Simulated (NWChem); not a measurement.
# C₆H₄F₂; SMILES c1cc(F)cc(c1)F

All runs: NWChem. Pople sets run with spherical d functions. Each level has its own optimisation. Computed dipoles belong to the equilibrium geometry; the measured one is vibrationally averaged.

Measured dipole moment: 1.58 D (NIST CCCBDB, as tabulated in the package chemicals).

Which of these levels lies farthest from the measured value, and how do the others fare: Hartree-Fock/3-21G; B3LYP/6-31G*; Hartree-Fock/STO-3G; Hartree-Fock/6-31G*; BLYP/def2-SVP; PBE/def2-SVP; LDA (Slater exchange, VWN5)/def2-SVP; PBE0/def2-SVP?

Hartree-Fock/STO-3G.
| level | dipole moment (D) | computed − measured |
|---|---|---|
| Hartree-Fock/STO-3G | 0.98 | -0.60 |
| Hartree-Fock/3-21G | 2.04 | +0.46 |
| Hartree-Fock/6-31G* | 1.66 | +0.08 |
| B3LYP/6-31G* | 1.34 | -0.24 |
| LDA (Slater exchange, VWN5)/def2-SVP | 1.13 | -0.45 |
| PBE/def2-SVP | 1.18 | -0.40 |
| BLYP/def2-SVP | 1.23 | -0.35 |
| PBE0/def2-SVP | 1.34 | -0.24 |
